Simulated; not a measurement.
# HfBO: one candidate of a structure search, part 4 of 4

The task: take a trial cell of HfBO to zero force and stress.

DFT PBE, scalar-relativistic, plane waves, PAW. Earlier steps stand in the parts before.

### Step 5. Changed: xc r2scan, ecutwfc left out

input.yaml

```yaml
crystal:
  lattice:
    - [3.5266497882, 0.0, 0.0]
    - [-1.7633248941, 3.0541683069, 0.0]
    - [0.0, 0.0, 9.7317655634]
  atoms:
    - { symbol: Hf, position: [0.0, 0.0, 0.25] }
    - { symbol: Hf, position: [0.0, 0.0, 0.75] }
    - { symbol: B, position: [0.0, 0.0, 0.0] }
    - { symbol: B, position: [0.0, 0.0, 0.5] }
    - { symbol: O, position: [0.3333333333, 0.6666666667, 0.75] }
    - { symbol: O, position: [0.6666666667, 0.3333333333, 0.25] }
kpoints:
  mp_grid: { grid: [12, 12, 4] }
hamiltonian:
  xc: r2scan
scf:
  occupations: { method: gaussian, width: 0.1 }
output:
  forces: true
  eigenvalues: true
  stress: true
relax:
  adjacent_minimum: "off"
  f_tol: 0.01
  max_steps: 80
  cell: { stress_tol: 0.05 }
```

Launch:

```
> dft run input.yaml --threads 1 --pin off --max-ram 2048MiB --backend cpu --events-out ev --progress --plain --runs-dir out
```

Standard output, shortened:

```text
Warning: RAYON_NUM_THREADS=1 ignored (pool sized by the plan → 1); use --threads N
[...]
Pseudopotentials: kind: paw
Pseudopotential: Hf, paw, valence charge 26, recommended cutoff 500 eV (meta_gga), Hf.paw
Pseudopotential: B, paw, valence charge 3, recommended cutoff 500 eV (meta_gga), B.paw
Pseudopotential: O, paw, valence charge 6, recommended cutoff 500 eV (meta_gga), O.paw
Functional definition: r2SCAN
[...]
Crystal: 6 atoms, lattice volume = 104.821 Å³
[...]
  atoms:
    - { symbol: Hf, position: [-1.5212970470036382e-32, -3.405452196959495e-32, 0.25] }
    - { symbol: Hf, position: [1.61816051839521e-32, 3.5142290821952956e-32, 0.7500000000000001] }
    - { symbol: B, position: [1.1497044380300992e-34, -2.312165676509801e-34, 1.7041508691605205e-35] }
    - { symbol: B, position: [9.53467156042222e-34, -1.0509843984135315e-35, 0.5] }
    - { symbol: O, position: [0.33333333333333337, 0.6666666666666669, 0.7500000000000001] }
    - { symbol: O, position: [0.6666666666666666, 0.3333333333333333, 0.25] }
```

Run time: 2.8 min. Hardware: 1 thread of Arm Neoverse V1, shared host; peak memory 0.74 GiB.

| run | ending | energy change | pressure (GPa) | gap (eV) | force (eV/Å) | cycles | time |
| --- | --- | --- | --- | --- | --- | --- | --- |
| step 4 | converged | - | 0.0 | 0.00 | 0.00 | - | 1.8 min |
| variant | converged | not comparable | 0.0 | 0.00 | 0.00 | - | 2.8 min |

A change of functional puts the total energy on another scale; the final volume goes from 103.79 to 102.45 Å³. The cutoff changed too. Cost: 2.8 min against 1.8 min.

### Step 6. Summary of results

This closing draws on all 4 parts. Changes of volume or cell count from the first structure of part 1.

| quantity | value |
| --- | --- |
| symmetry at the end (tolerance 0.05 Å) | space group P6_3/mmc (No. 194) |
| conventional cell | a = 3.521 Å, b = 3.521 Å, c = 9.666 Å, α = 90.00°, β = 90.00°, γ = 120.00° |
| volume | 17.30 Å³/atom |
| energy over the elements (uncorrected; H, N, O, F and Cl as molecules) | -0.43 eV/atom |
| gap on the mesh | none (metal) |

What this shows: The space group P6_3/mmc (No. 194) is kept, and the volume per atom grows by 23.9 % from the first guess. It lies below the elements, which doesn't yet make it stable: competing phases were not computed in this session. No finished test with a distortion of lower symmetry is shown, so the end may be a saddle point. The runs treat Hf without spin-orbit coupling.
